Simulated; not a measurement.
# Li2S: a trial structure relaxed, part 2 of 2

Where does Li2S go from the start given, random cell without symmetry?

DFT PBE, scalar-relativistic, plane waves, PAW. The steps go on from the part before.

## (3) Rough relaxation on the coarse mesh

input.yaml

```yaml
crystal:
  lattice:
    - [0.0, 2.8535269826, 2.8535269826]
    - [2.8535269826, 0.0, 2.8535269826]
    - [2.8535269826, 2.8535269826, 0.0]
  atoms:
    - { symbol: Li, position: [0.25, 0.25, 0.25] }
    - { symbol: Li, position: [0.75, 0.75, 0.75] }
    - { symbol: S, position: [0.5, 0.5, 0.5] }
basis:
  ecutwfc: 420
kpoints:
  mp_grid: { grid: [6, 6, 6] }
hamiltonian:
  xc: pbe
scf:
  occupations: { method: gaussian, width: 0.1 }
  lower_state_search: "off"
output:
  forces: true
  stress: true
  eigenvalues: true
relax:
  adjacent_minimum: "off"
  f_tol: 0.04
  max_steps: 70
  cell: { stress_tol: 0.4 }
```

Command:

```bash
$ dft run input.yaml --threads 1 --pin off --max-ram 2560MiB --backend cpu --events-out ev --progress --plain --runs-dir out
```

The program printed (excerpt; [...] marks lines left out):

```text
Warning: RAYON_NUM_THREADS=1 ignored (pool sized by the plan → 1); use --threads N
[...]
Pseudopotentials: kind: paw
Pseudopotential: Li, paw, valence charge 3, recommended cutoff 420 eV (normal), Li.paw
Pseudopotential: S, paw, valence charge 6, recommended cutoff 420 eV (normal), S.paw
Functional definition: PBE
[...]
Crystal: 3 atoms, lattice volume = 46.470 Å³
Basis set: ecut = 420 eV, 893 PW (Γ), exchange–correlation on 54×54×54 points (8 copies of the dense FFT grid, shifted against one another)
Bands: 10, of which v1, the nominal top of the filled ones, is band 6 counted from 1 (5 counted from 0)
Symmetry: 48 space group operations
Space group: Fm-3m (ITA 225), of the structure as read, at distance tolerance 3.6e-5 Å
k-points: 16 of 216
[...]
SCF iter   1: F=—  HF=-1315.506169 eV  |F-HF|=—  |Δ(HF+E_count)|=         —  Δρ=3.67e-4  dr2=7.09e-5  ethr=1.77e-3  ⟨swp⟩=5.0  Hψ=978  notcnv=0
[...]
--- Stress (GPa, compression-positive) ---
       -0.026869       0.000000       0.000000
        0.000000      -0.026869      -0.000000
        0.000000      -0.000000      -0.026869
  P = ⅓ Tr σ = -0.0269 GPa (-0.269 kbar)
--- Band table (eV; the first three rows and the last of 16) ---
  k-point 0: bands = ["-41.8615", "-41.8197", "-8.7049", "2.3066", "2.3066", "2.3066", "6.5482", "8.5232", "8.5232", "8.5232"]
[...]
--- Relaxed structure (1 steps of the walk, 1 accepted, 1 SCFs on fresh bases) ---
  F+E_penalty+E_count = -1315.50606295 eV   max|allowed force component| = 1.079e-17 eV/Å   (the final SCF, on the basis selected at the relaxed cell)
  cell:  # Å, volume = 46.4704 Å³
    - [0.0, 2.8535269826, 2.8535269826]
    - [2.8535269826, 0.0, 2.8535269826]
    - [2.8535269826, 2.8535269826, 0.0]
  atoms:
    - { symbol: Li, position: [0.24999999999999997, 0.24999999999999997, 0.24999999999999997] }
    - { symbol: Li, position: [0.7499999999999999, 0.7499999999999999, 0.7499999999999999] }
    - { symbol: S, position: [0.49999999999999994, 0.49999999999999994, 0.49999999999999994] }
```

Run time: 1.5 s. Hardware: 1 thread of Intel Xeon at 2.70GHz, shared host; peak memory 0.31 GiB.

Relaxation path:

```
step  E - E(step 1) (eV/cell)  largest force component (eV/Å)  pressure (GPa)  volume (Å³)
   1                   0.0000                          0.0000           -0.03        46.47
   2                   0.0000                          0.0000           -0.03        46.47
```

Step 1 is the start. Step 2 repeats the geometry before it on a plane-wave basis chosen anew for that cell, so its energy need not be comparable with the rows above.

Lengths and angles in the start's conventional setting:

|  | before | after | change |
| --- | --- | --- | --- |
| a (Å) | 5.707 | 5.707 | 0.0 % |
| b (Å) | 5.707 | 5.707 | 0.0 % |
| c (Å) | 5.707 | 5.707 | 0.0 % |
| volume (Å³/atom) | 15.49 | 15.49 | 0.0 % |
| shortest distance (Å) | 2.471 | 2.471 | 0.0 % |
| space group (0.01 Å) | Fm-3m | Fm-3m | same |

Forces and stress were held to the start's 48 operations: a distortion of lower symmetry was not tested.

## (4) Relaxing cell and atoms

Edit input.yaml of step 3 so:

```diff
@@ -12,3 +12,3 @@
 kpoints:
-  mp_grid: { grid: [6, 6, 6] }
+  mp_grid: { grid: [8, 8, 8] }
 hamiltonian:
@@ -16,4 +16,3 @@
 scf:
-  occupations: { method: gaussian, width: 0.1 }
-  lower_state_search: "off"
+  occupations: { method: gaussian, width: 0.02 }
 output:
@@ -24,4 +23,4 @@
   adjacent_minimum: "off"
-  f_tol: 0.04
-  max_steps: 70
-  cell: { stress_tol: 0.4 }
+  f_tol: 0.01
+  max_steps: 80
+  cell: { stress_tol: 0.05 }
```

Command:

```bash
$ dft run input.yaml --threads 1 --pin off --max-ram 2560MiB --backend cpu --events-out ev --progress --plain --runs-dir out
```

The program printed (excerpt; [...] marks lines left out):

```text
Warning: RAYON_NUM_THREADS=1 ignored (pool sized by the plan → 1); use --threads N
[...]
Pseudopotentials: kind: paw
Pseudopotential: Li, paw, valence charge 3, recommended cutoff 420 eV (normal), Li.paw
Pseudopotential: S, paw, valence charge 6, recommended cutoff 420 eV (normal), S.paw
Functional definition: PBE
[...]
Crystal: 3 atoms, lattice volume = 46.470 Å³
Basis set: ecut = 420 eV, 893 PW (Γ), exchange–correlation on 54×54×54 points (8 copies of the dense FFT grid, shifted against one another)
Bands: 10, of which v1, the nominal top of the filled ones, is band 6 counted from 1 (5 counted from 0)
Symmetry: 48 space group operations
Space group: Fm-3m (ITA 225), of the structure as read, at distance tolerance 3.6e-5 Å
k-points: 29 of 512
[...]
SCF iter   1: F=—  HF=-1315.506380 eV  |F-HF|=—  |Δ(HF+E_count)|=         —  Δρ=3.53e-4  dr2=6.40e-5  ethr=1.77e-3  ⟨swp⟩=5.1  Hψ=1811  notcnv=0
[...]
--- Stress (GPa, compression-positive) ---
       -0.028723       0.000000       0.000000
        0.000000      -0.028723       0.000000
        0.000000       0.000000      -0.028723
  P = ⅓ Tr σ = -0.0287 GPa (-0.287 kbar)
--- Band table (eV; the first three rows and the last of 29) ---
  k-point 0: bands = ["-41.8614", "-41.8195", "-8.7053", "2.3063", "2.3063", "2.3063", "6.5480", "8.5231", "8.5231", "8.5231"]
[...]
--- Relaxed structure (1 steps of the walk, 1 accepted, 1 SCFs on fresh bases) ---
  F+E_penalty+E_count = -1315.50627686 eV   max|allowed force component| = 1.542e-17 eV/Å   (the final SCF, on the basis selected at the relaxed cell)
  cell:  # Å, volume = 46.4704 Å³
    - [0.0, 2.8535269826, 2.8535269826]
    - [2.8535269826, 0.0, 2.8535269826]
    - [2.8535269826, 2.8535269826, 0.0]
  atoms:
    - { symbol: Li, position: [0.24999999999999997, 0.24999999999999997, 0.24999999999999997] }
    - { symbol: Li, position: [0.7499999999999999, 0.7499999999999999, 0.7499999999999999] }
    - { symbol: S, position: [0.49999999999999994, 0.49999999999999994, 0.49999999999999994] }
```

It took 2 s on 1 thread of Intel Xeon at 2.70GHz, shared host; peak memory 0.33 GiB.

Relaxation path:

| step | E - E(step 1) (eV/cell) | largest force component (eV/Å) | pressure (GPa) | volume (Å³) |
| --- | --- | --- | --- | --- |
| 1 | 0.0000 | 0.0000 | -0.03 | 46.47 |
| 2 | 0.0000 | 0.0000 | -0.03 | 46.47 |

Step 1 is the start. Step 2 repeats the geometry before it on a plane-wave basis chosen anew for that cell, so its energy need not be comparable with the rows above.

Lengths and angles in the start's conventional setting:

|  | before | after | change |
| --- | --- | --- | --- |
| a (Å) | 5.707 | 5.707 | 0.0 % |
| b (Å) | 5.707 | 5.707 | 0.0 % |
| c (Å) | 5.707 | 5.707 | 0.0 % |
| volume (Å³/atom) | 15.49 | 15.49 | 0.0 % |
| shortest distance (Å) | 2.471 | 2.471 | 0.0 % |
| space group (0.01 Å) | Fm-3m | Fm-3m | same |

Forces and stress were held to the start's 48 operations: a distortion of lower symmetry was not tested.

## (5) Results

The summary covers parts 1 to 2. Changes of volume or cell count from the first structure of part 1.

Formation energies count from the elements, computed with the same settings in runs not shown here.

```
                          quantity                                                                      value
               cell (conventional)  a = 5.707 Å, b = 5.707 Å, c = 5.707 Å, α = 90.00°, β = 90.00°, γ = 90.00°
                       space group                                                            Fm-3m (No. 225)
                            volume                                                              15.49 Å³/atom
                   gap on the mesh                                                                    3.39 eV
formation energy from the elements                                                             -1.358 eV/atom
```

In words: The structure ended in another space group than at the start: P1 to Fm-3m. With -1.36 eV/atom it lies under the elements, which doesn't yet make it stable against other compounds of them.

The gaps are Kohn-Sham values of a semilocal functional, not quasiparticle or optical gaps. Such gaps usually fall short of the measured ones.
